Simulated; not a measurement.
# ThS (antiNiAs): from the first guess to the electronic structure, part 3 of 4

What volume does ThS (antiNiAs) take, and is it a metal or an insulator at this level? The pressure is brought towards zero step by step, and the electronic structure follows. The cell was built by placing the elements on the sites of a structure type; the runs don't test whether it is the stable form.

DFT PBEsol, scalar-relativistic, plane waves, PAW.

**6. Stepping to 23.961 Å³/atom, shape and atoms relaxed (PBEsol, 6×6×4 mesh)**

The input, input.yaml:

```yaml
crystal:
  lattice:
    - [3.9175529291, 0.0, 0.0]
    - [-1.9587764645, 3.3927003573, 0.0]
    - [0.0, 0.0, 7.211203279]
  atoms:
    - { symbol: Th, position: [0.3333333333, 0.6666666667, 0.25] }
    - { symbol: Th, position: [0.6666666667, 0.3333333333, 0.75] }
    - { symbol: S, position: [0.0, 0.0, 0.0] }
    - { symbol: S, position: [0.0, 0.0, 0.5] }
basis:
  ecutwfc: 420
  ecutrho_ratio: 4
kpoints:
  mp_grid: { grid: [6, 6, 4] }
hamiltonian:
  xc: pbesol
scf:
  occupations: { method: gaussian, width: 0.05 }
output:
  forces: true
  stress: true
  eigenvalues: true
relax:
  f_tol: 0.04
  max_steps: 40
  cell: { stress_tol: 0.4, fix: [volume] }
```

On the command line:

```sh
dft run input.yaml --threads 4 --pin off --max-ram 4096MiB --backend cpu --events-out ev --progress --plain --runs-dir out
```

Log:

```text
Warning: RAYON_NUM_THREADS=4 ignored (pool sized by the plan → 4); use --threads N
Engine: dft, aarch64-unknown-linux-gnu
Pseudopotentials: kind: paw
Pseudopotential: Th, paw, valence charge 12, recommended cutoff 420 eV (normal), Th.paw
Pseudopotential: S, paw, valence charge 6, recommended cutoff 420 eV (normal), S.paw
Functional definition: PBEsol
  exchange = pbesol_x
  correlation = pbesol_c
Crystal: 4 atoms, lattice volume = 95.845 Å³
Basis set: ecut = 420 eV, 1909 PW (Γ), exchange–correlation on 54×54×100 points (8 copies of the dense FFT grid, shifted against one another)
Bands: 22, of which v1, the nominal top of the filled ones, is band 18 counted from 1 (17 counted from 0)
Symmetry: 24 space group operations
Space group: P63/mmc (ITA 194), of the structure as read, at distance tolerance 4.6e-5 Å
k-points: 21 of 144
Non-local potential: Th, projectors of the file, l = 0: 3, l = 1: 2, l = 2: 2, l = 3: 3
Non-local potential: S, projectors of the file, l = 0: 2, l = 1: 2, l = 2: 2
PAW form: soft (Blöchl's): semilocal exchange-correlation on the pseudo side does not see the compensation charge
PAW frozen core: Th, regenerated for the run's functional, and the local potential with it (the file was generated under x = pbe(κ = 0.804, μ = 0.2195149727645171), c = pbe(β = 0.06672455060314922))
PAW frozen core: S, regenerated for the run's functional, and the local potential with it (the file was generated under x = pbe(κ = 0.804, μ = 0.2195149727645171), c = pbe(β = 0.06672455060314922))
PAW one-centre angular grid: Th, 590 points (default); XC on 64 Gauss nodes
PAW one-centre angular grid: S, 110 points (default); XC on 64 Gauss nodes
Initial density: superposition of atomic densities (neutral atoms: chi_scale 0, normalization atom), corrected by the library's trained network
Initial wavefunctions: pseudopotential atomic-orbital guess
Functional: x = pbesol(κ = 0.804, μ = 0.12345679012345678), c = pbesol(β = 0.046)
SCF iter   1: F=—  HF=-27889.329255 eV  |F-HF|=—  |Δ(HF+E_count)|=         —  Δρ=4.57e-3  dr2=1.54e-2  ethr=1.77e-3  ⟨swp⟩=6.3  Hψ=2276  notcnv=0
preconditioner: auto → Resta (q_TF=auto, 2.317 Å⁻¹)  ε∞=4.6  [insulator: Δε(μ)=0.135 eV  Ē_g=11.316 eV  σ=0.050 eV  W_gap=0.52  n_scr=22 (ndim 8)  ℏωp=21.5 eV  f_vac=0.000  D(μ)=4.39/eV (n_scr^D=36)  ε∞_Penn≈4.6]
SCF iter   2: F=—  HF=-27889.325894 eV  |F-HF|=—  |Δ(HF+E_count)|=   3.36e-3  Δρ=2.34e-3  dr2=3.06e-3  ethr=4.29e-5  ⟨swp⟩=2.7  Hψ=1004  notcnv=0
preconditioner: auto → Kerker (q_TF=auto, 2.317 Å⁻¹)  [metal: Δε(μ)=0.002 eV  Ē_g=11.339 eV  σ=0.050 eV  W_gap=0.02  n_scr=22 (ndim 8)  ℏωp=21.5 eV  f_vac=0.000  D(μ)=4.27/eV (n_scr^D=36)]
SCF iter   3: F=—  HF=-27889.326576 eV  |F-HF|=—  |Δ(HF+E_count)|=   6.83e-4  Δρ=5.25e-4  dr2=1.84e-4  ethr=8.49e-6  ⟨swp⟩=2.9  Hψ=815  notcnv=0
SCF iter   4: F=—  HF=-27889.326623 eV  |F-HF|=—  |Δ(HF+E_count)|=   4.69e-5  Δρ=1.01e-4  dr2=1.15e-5  ethr=5.12e-7  ⟨swp⟩=2.8  Hψ=634  notcnv=0
SCF iter   5: F=—  HF=-27889.326649 eV  |F-HF|=—  |Δ(HF+E_count)|=   2.55e-5  Δρ=2.03e-5  dr2=5.61e-7  ethr=3.21e-8  ⟨swp⟩=2.5  Hψ=722  notcnv=0
SCF iter   6: F=-27889.326649 eV  HF=-27889.326649 eV  |F-HF|=2.88e-9  |Δ(HF+E_count)|=   3.16e-8  Δρ=3.47e-6  dr2=1.34e-8  ethr=2.78e-10  ⟨swp⟩=8.0  Hψ=2313  notcnv=0
SCF 1 converged in 6 iterations: F = -27889.326649 eV  dr2 = 1.34e-8
relax step   1: F+E_penalty+E_count = -27889.32664878 eV  Δ(F+E_penalty+E_count) = +0.000e0 eV  max|allowed force component| = 1.110e-16 eV/Å  Δτ_max = 0.0000 Å  P = -4.960 GPa  Ω = 95.845 Å³  fix = [volume]  reactions: volume -4.960 GPa  (6 SCF iters, dr2 threshold 1.00e-7 eV, accepted)
Initial density: handed on by an earlier stage of this run
Initial wavefunctions: pseudopotential atomic-orbital guess (no wavefunctions were taken with the density)
iter 1 solved again at ethr=2.02e-7 eV; its pass at ethr=3.10e-3 eV (dr2=7.28e-5 eV) is discarded
SCF iter   1: F=—  HF=-27889.326625 eV  |F-HF|=—  |Δ(HF+E_count)|=         —  Δρ=3.46e-6  dr2=1.16e-8  ethr=2.02e-7  ⟨swp⟩=4.0  Hψ=3811  notcnv=0
eigensolver tolerance schedule: the retry pair's looser diagonalisation over-reported the residual by 6256.52 of it (diagonalisation noise at 0.69 of the residual, at the tolerance the schedule requests for it); recorded, not acted on — ethr = c·dr2/N_el stays at c = 1.0e-1
preconditioner: auto → Kerker (q_TF=auto, 2.317 Å⁻¹)  [metal: Δε(μ)=0.007 eV  Ē_g=11.340 eV  σ=0.050 eV  W_gap=0.07  n_scr=22 (ndim 8)  ℏωp=21.5 eV  f_vac=0.000  D(μ)=4.13/eV (n_scr^D=36)]
SCF iter   2: F=—  HF=-27889.326649 eV  |F-HF|=—  |Δ(HF+E_count)|=   2.33e-5  Δρ=2.23e-6  dr2=6.38e-9  ethr=3.23e-11  ⟨swp⟩=3.3  Hψ=1036  notcnv=0
SCF iter   3: F=-27889.326649 eV  HF=-27889.326649 eV  |F-HF|=9.09e-11  |Δ(HF+E_count)|=  2.55e-10  Δρ=5.78e-7  dr2=2.41e-10  ethr=7.11e-12  ⟨swp⟩=4.6  Hψ=2209  notcnv=0
SCF 2 converged in 3 iterations: F = -27889.326649 eV  dr2 = 2.41e-10
relax step   2: F+E_penalty+E_count = -27889.32664879 eV  Δ(F+E_penalty+E_count) = -3.187e-9 eV  max|allowed force component| = 1.041e-16 eV/Å  Δτ_max = 0.0000 Å  P = -4.960 GPa  Ω = 95.845 Å³  fix = [volume]  reactions: volume -4.960 GPa  stress off target by 2.13e-1 GPa on what of the cell is left free  SCF on the basis re-selected at this cell (its energy is not comparable with the rows above)  (3 SCF iters)
basis re-selected at this cell: Δ(F+E_penalty+E_count) = -3.187e-9 eV, ΔP = +0.000 GPa vs the last step (what re-selecting the basis moved, of the pressure what is left beyond the Pulay correction that the steps carried, after the strain that the cell walked since its last selection, with what the two solves' SCF thresholds leave and, on support functions, any second-order correction that the steps lacked; it is no measure of the basis error at this ecutwfc). This SCF's stress stands 2.13e-1 GPa from its target on what of the cell is left free (relax.cell.stress_tol is 4.00e-1 GPa) and its largest allowed force component is 1.04e-16 eV/Å (relax.f_tol is 4.00e-2 eV/Å): within both
SCF converged after 3 iterations
Free energy (F): -27889.326649 eV
Harris-Foulkes:  -27889.326649 eV  (|F-HF|=9.09e-11)
Internal energy: -27889.321490 eV  (E = F + TS)
E sigma→0 (E₀):  -27889.324069 eV
Entropy (-TS):   -0.005159 eV (-1.290 meV/atom)
Fermi energy:    14.223611 eV
--- Per-component energies (eV) ---
  E_band       = 18.340811
  E_kinetic    = 669.180118
  E_local      = -814.624987  (includes V_loc(G=0)·N_el)
  E_nonlocal   = 378.843121
  E_hartree    = 212.725734
  E_xc         = -966.403232
  E_vxc        = -533.506619  (∫ρ·V_xc dr)
  E_paw        = -24917.823442  (= ΣΔE_a)
  E_vpaw       = -107.002374  (= ΣTr[D̂ρ^β])
  E_aug_tail   = 0.000002  (compensation charges beyond the density's cutoff)
  E_ewald      = -2451.617359
  E_core_change = 0.398556  (= ΣΔE_core)
  E_smearing   = -0.005159  (= −TS)
  E_closure    = -0.000000  (closes the sum)
  Σ components = -27889.326649   (vs F -27889.326649, Δ=0.00e0)
--- Forces (eV/Å), atoms counted from 1 ---
  atom   1  Th    -0.00000000    -0.00000000     0.00000000
  atom   2  Th     0.00000000     0.00000000    -0.00000000
  atom   3  S     -0.00000000     0.00000000    -0.00000000
  atom   4  S     -0.00000000     0.00000000     0.00000000
  max |Σ_I F_I| component: 6.48e-17 eV/Å
--- Stress (GPa, compression-positive) ---
       -5.066323       0.000000      -0.000000
        0.000000      -5.066323      -0.000000
       -0.000000      -0.000000      -4.746854
  P = ⅓ Tr σ = -4.9598 GPa (-49.598 kbar)
--- Band table (eV; the first three rows and the last of 21) ---
  k-point 0: bands = ["-25.7217", "-25.6907", "-4.9328", "-3.6277", "-3.3026", "-3.3026", "-3.2684", "-3.2684", "-0.5349", "1.7364", "7.1785", "9.7678", "9.7678", "9.8127", "9.8127", "10.8107", "12.6877", "13.5800", "14.1113", "14.2157", "14.2157", "14.9806"]
  k-point 1: bands = ["-25.7172", "-25.6953", "-4.7896", "-3.8957", "-3.2976", "-3.2976", "-3.2734", "-3.2734", "-0.1605", "1.4012", "7.6077", "9.7583", "9.7583", "9.7896", "9.7896", "9.9656", "13.3091", "13.9267", "14.1823", "14.4319", "14.4319", "15.1312"]
  k-point 2: bands = ["-25.7062", "-25.7062", "-4.3970", "-4.3970", "-3.2855", "-3.2855", "-3.2855", "-3.2855", "0.6351", "0.6351", "8.6635", "8.6635", "9.7579", "9.7579", "9.7579", "9.7579", "14.1937", "14.1937", "14.4581", "14.4581", "14.9290", "14.9290"]
  k-point 20: bands = ["-25.6454", "-25.6454", "-4.3706", "-4.3706", "-4.0830", "-4.0830", "-3.6357", "-3.6357", "0.7340", "0.7340", "7.9751", "7.9751", "9.3476", "9.3476", "10.3835", "10.3835", "14.2294", "14.2294", "14.6472", "14.6472", "15.4965", "15.4965"]
--- Relaxed structure (1 steps of the walk, 1 accepted, 1 SCFs on fresh bases) ---
  F+E_penalty+E_count = -27889.32664879 eV   max|allowed force component| = 1.041e-16 eV/Å   (the final SCF, on the basis selected at the relaxed cell)
  cell:  # Å, volume = 95.8447 Å³
    - [3.9175529291168947, -2.886756268977142e-11, 0.0]
    - [-1.9587764645334473, 3.3927003572998027, 0.0]
    - [0.0, 0.0, 7.211203279]
  atoms:
    - { symbol: Th, position: [0.3333333333333333, 0.6666666666666665, 0.24999999999999997] }
    - { symbol: Th, position: [0.6666666666666666, 0.3333333333333332, 0.75] }
    - { symbol: S, position: [0.0, 0.0, 0.0] }
    - { symbol: S, position: [0.0, 0.0, 0.49999999999999994] }
```

It took 2 s on 4 threads of Arm Neoverse V2, shared host; peak memory 0.48 GiB.

Step by step:

```tsv
step	energy from step 1 (meV/atom)	largest force component (eV/Å)	pressure (GPa)	volume (Å³/atom)
1	0.0	0.000	-4.96	23.961
2	0.0	0.000	-4.96	23.961
```

Step 1 is the start. Step 2 repeats the geometry before it on a plane-wave basis chosen anew for the final cell, which leaves the energy as it was. The run keeps the 24 symmetry operations that it found, so it can't reach a distortion that breaks them.

This gives: volume 23.961 Å³/atom, pressure -4.96 GPa, no gap.

**7. Volume 22.856 Å³/atom, shape and atoms relaxed (PBEsol, 6×6×4 mesh)**

Changes to input.yaml since step 6:

```diff
@@ -2,5 +2,5 @@
   lattice:
-    - [3.9175529291, 0.0, 0.0]
-    - [-1.9587764645, 3.3927003573, 0.0]
-    - [0.0, 0.0, 7.211203279]
+    - [3.8563475289, 0.0, 0.0]
+    - [-1.9281737644, 3.3396949259, 0.0]
+    - [0.0, 0.0, 7.0985399428]
   atoms:
```

On the command line:

```sh
dft run input.yaml --threads 4 --pin off --max-ram 4096MiB --backend cpu --events-out ev --progress --plain --runs-dir out
```

Log (excerpt; [...] marks lines left out):

```text
Warning: RAYON_NUM_THREADS=4 ignored (pool sized by the plan → 4); use --threads N
[...]
[... 4 set-up lines as earlier in the session ...]
[...]
Crystal: 4 atoms, lattice volume = 91.422 Å³
[...]
    - [3.8330190629150294, -2.8692874743226997e-11, -3.248595337472771e-30]
    - [-1.916509531432666, 3.3194918816887857, 3.7611123717741026e-19]
    - [4.4509932986647776e-33, 7.994265043024084e-19, 7.185208949826542]
  atoms:
    - { symbol: Th, position: [0.3333333333333333, 0.6666666666666667, 0.25] }
    - { symbol: Th, position: [0.6666666666666667, 0.33333333333333326, 0.75] }
    - { symbol: S, position: [6.879282684912943e-34, 3.0835024372717616e-34, 2.3182538441796384e-69] }
    - { symbol: S, position: [6.620384183831123e-34, 3.1296361596292583e-34, 0.5] }
```

It took 2.8 s on 4 threads of Arm Neoverse V2, shared host; peak memory 0.48 GiB.

The steps of the relaxation:

```tsv
step	energy from step 1 (meV/atom)	largest force component (eV/Å)	pressure (GPa)	volume (Å³/atom)
1	0.0	0.000	0.10	22.856
2	-0.3	0.000	-0.04	22.856
3	-0.3	0.000	-0.04	22.856
```

Step 1 is the start. Step 3 repeats the geometry before it on a plane-wave basis chosen anew for the final cell, which leaves the energy as it was. The run keeps the 24 symmetry operations that it found, so it can't reach a distortion that breaks them.

Read off: volume 22.856 Å³/atom, pressure -0.04 GPa, a metal on this mesh.

**8. The same volume on a finer mesh, shape and atoms relaxed**

Changes to input.yaml since step 7:

```diff
@@ -2,5 +2,5 @@
   lattice:
-    - [3.8563475289, 0.0, 0.0]
-    - [-1.9281737644, 3.3396949259, 0.0]
-    - [0.0, 0.0, 7.0985399428]
+    - [3.8330190629, 0.0, 0.0]
+    - [-1.9165095314, 3.3194918817, 0.0]
+    - [0.0, 0.0, 7.1852089498]
   atoms:
@@ -14,3 +14,3 @@
 kpoints:
-  mp_grid: { grid: [6, 6, 4] }
+  mp_grid: { grid: [10, 10, 4] }
 hamiltonian:
@@ -24,4 +24,4 @@
 relax:
-  f_tol: 0.04
+  f_tol: 0.01
   max_steps: 40
-  cell: { stress_tol: 0.4, fix: [volume] }
+  cell: { stress_tol: 0.1, fix: [volume] }
```

On the command line:

```sh
dft run input.yaml --threads 4 --pin off --max-ram 4096MiB --backend cpu --events-out ev --progress --plain --runs-dir out
```

Log (excerpt; [...] marks lines left out):

```text
Warning: RAYON_NUM_THREADS=4 ignored (pool sized by the plan → 4); use --threads N
[...]
[... 4 set-up lines as earlier in the session ...]
[...]
Crystal: 4 atoms, lattice volume = 91.422 Å³
[...]
    - [3.8420251870728928, -2.8935369253615348e-11, 2.0483656314208906e-35]
    - [-1.9210125935113875, 3.327291413999253, 2.5236905304552416e-35]
    - [3.839776120588591e-35, 7.679552241177182e-35, 7.151562611718226]
  atoms:
    - { symbol: Th, position: [0.3333333333333333, 0.6666666666666667, 0.25] }
    - { symbol: Th, position: [0.6666666666666666, 0.33333333333333326, 0.75] }
    - { symbol: S, position: [-8.010315971728852e-35, -3.878497528957544e-34, -4.557625216352833e-36] }
    - { symbol: S, position: [-4.458722459994056e-35, -3.860366648413977e-34, 0.5] }
```

Wall time 6.4 s (4 threads of Arm Neoverse V2, shared host); peak memory 0.5 GiB.

Relaxation path:

```tsv
step	energy from step 1 (meV/atom)	largest force component (eV/Å)	pressure (GPa)	volume (Å³/atom)
1	0.0	0.000	-0.05	22.856
2	-0.1	0.000	0.06	22.856
3	-0.2	0.000	0.02	22.856
4	-0.2	0.000	0.02	22.856
```

Step 1 is the start. Step 4 repeats the geometry before it on a plane-wave basis chosen anew for the final cell, which leaves the energy as it was. The run keeps the 24 symmetry operations that it found, so it can't reach a distortion that breaks them.

Result: volume 22.856 Å³/atom, pressure 0.02 GPa, no gap.

**9. Pressure against volume so far**

```tsv
step	level	mesh	relaxed	volume (Å³/atom)	pressure (GPa)
2	PBEsol	6×6×4	nothing	27.947	-13.82
3	PBEsol	6×6×4	shape, atoms	27.947	-14.93
4	PBEsol	6×6×4	shape, atoms	26.550	-12.55
5	PBEsol	6×6×4	shape, atoms	25.222	-9.28
6	PBEsol	6×6×4	shape, atoms	23.961	-4.96
7	PBEsol	6×6×4	shape, atoms	22.856	-0.04
8	PBEsol	10×10×4	shape, atoms	22.856	0.02
```

How the cell compares, before and after:

| cell as typed | before | after | change |
| --- | --- | --- | --- |
| a (Å) | 4.524 | 3.842 | -15.1 % |
| b (Å) | 4.524 | 3.842 | -15.1 % |
| c (Å) | 6.306 | 7.152 | +13.4 % |
| volume (Å³/atom) | 27.947 | 22.856 | -18.2 % |
| shortest distance (Å) | 3.051 | 2.849 | -6.6 % |
| space group | P6_3/mmc | P6_3/mmc | same |

[end of part 3 of 4]
